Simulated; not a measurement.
# As2H2 (triplet): relaxing a cheap start

The runs use an electronic-structure code, Gaussian basis; UKS PBE0/def2-TZVP.

### 1 The system as given

4 atoms, charge 0, spin multiplicity 3.

Atoms are counted from 1 here; the program's logs count them from 0.

Bond lengths: As1–As2 2.353 Å, As1–H3 1.512 Å, As1–H4 1.512 Å. Angles: As2–As1–H3 95.8°, As2–As1–H4 95.8°, H3–As1–H4 89.0°.

The start was built by rule and, where that kept it together, relaxed with GFN2-xTB. Sticks and bond lists go by distance. No spin-orbit coupling is included. 

### 2 Relaxation

File in.yaml:

```yaml
crystal:
  periodic: [false, false, false]
  atoms:
    - {symbol: As, position_ang: [-1.156274, -0.010616, -0.077764]}
    - {symbol: As, position_ang: [1.193073, 0.010798, 0.051395]}
    - {symbol: H, position_ang: [-1.377016, 1.052638, 0.974303]}
    - {symbol: H, position_ang: [-1.358331, -1.066183, 0.985736]}
basis:
  gaussian: {orbitals: def2-TZVP}
magnetization: {spin_polarized: true, initial_magnetization: 2}
hamiltonian: {xc: pbe0}
relax: {f_tol: 0.004, max_steps: 80}
```

Started as:

```console
> dft run in.yaml --threads 1 --pin off --events-out ev --progress --plain --max-ram 2176MiB
```

What time and memory should one allow on 1 thread of Arm Neoverse V2, shared host?

About 41 s, with a peak of 0.28 GiB.
